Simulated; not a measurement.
This script for a single point in a Gaussian basis of CH₃BrSiTe, SMILES Br[SiH]1C[Te]1 with the program, Python API holds a mistake.

The script, `ch3brsite_energy.py`:
```python
'''Electronic structure of the CH3BrSiTe molecule.'''

from dataclasses import dataclass
from pathlib import Path
import warnings

import dft as az


@dataclass
class Settings:
    basis: str = 'def2-SVP'
    xc: str = 'b3lyp'


settings = Settings()


def main() -> None:
    warnings.simplefilter('ignore', az.DeckWarning)

    geometry_ang = [
        ('Br', [-2.4514, 0.612, 0.6744]),
        ('Si', [-0.5833, 0.4861, -0.5095]),
        ('C', [0.7173, -0.3336, 0.4248]),
        ('Te', [0.2224, -1.9047, -0.8685]),
        ('H', [-0.1247, 1.4902, -1.4959]),
        ('H', [0.494, -0.4892, 1.5033]),
        ('H', [1.787, 0.071, 0.2257]),
    ]
    system = az.Crystal.molecule()
    for symbol, xyz in geometry_ang:
        system = system.atom(symbol, xyz)

    calculation = (
        system.calculation()
        .basis(gaussian=settings.basis)
        .functional(settings.xc)
        .orbitals()
    )
    result = calculation.run(threads=1, backend='cpu', runs_dir='runs')
    report = result.report()

    print(f'E = {report["free_energy_ev"]:.6f} eV = {report["free_energy_ev"] / 27.211386246:.7f} Ha')
    print('converged:', report['converged'], ' doubts:', report['published_state_doubts'] or 'none')

    lines = Path(report['orbitals_path']).read_text().splitlines()
    field_of = lambda key: [line.split('=')[1].strip() for line in lines if line.startswith(key)]
    orbitals = [(27.211386 * float(e), s, float(n)) for e, s, n in zip(field_of('Ene='), field_of('Spin='), field_of('Occup='))]
    homo = max(e for e, _, n in orbitals if n > 0.5)
    lumo = min(e for e, _, n in orbitals if n < 0.5)
    print(f'HOMO {homo:.3f} eV, LUMO {lumo:.3f} eV, gap {lumo - homo:.3f} eV')


if __name__ == '__main__':
    main()
```

```console
$ python ch3brsite_energy.py
Traceback (most recent call last):
  File "ch3brsite_energy.py", line 56, in <module>
    main()
    ~~~~^^
  File "ch3brsite_energy.py", line 42, in main
    report = result.report()
TypeError: 'dict' object is not callable
$ echo $?
1
```

What is wrong, and how is it mended?

The fault: report is a dict, not a method. The change:

```diff
--- before
+++ after
@@ -41,3 +41,3 @@
     result = calculation.run(threads=1, backend='cpu', runs_dir='runs')
-    report = result.report()
+    report = result.report
```

After the fix:

```console
$ python ch3brsite_energy.py
E = -86295.365322 eV = -3171.2961825 Ha
converged: True  doubts: none
HOMO -5.684 eV, LUMO -1.811 eV, gap 3.873 eV
```

Caveats:
- Total energies depend on the basis set; only differences at equal settings carry meaning.
- The geometry is a force-field or estimated start, not a minimum of this method, and the basis set is short of its limit.
- def2 sets replace the cores of elements past krypton by effective core potentials.
- b3lyp holds the VWN-RPA fit, as in Gaussian; the form of ORCA and Turbomole is b3lyp5.
- Levels such as HOMO and LUMO are orbital energies: with these approximate functionals they aren't the ionisation energy and electron affinity, and their gap isn't the fundamental gap.
- Timing: 4.4 s on 1 thread of Arm Neoverse V2 (shared host), peak memory 0.31 GiB.
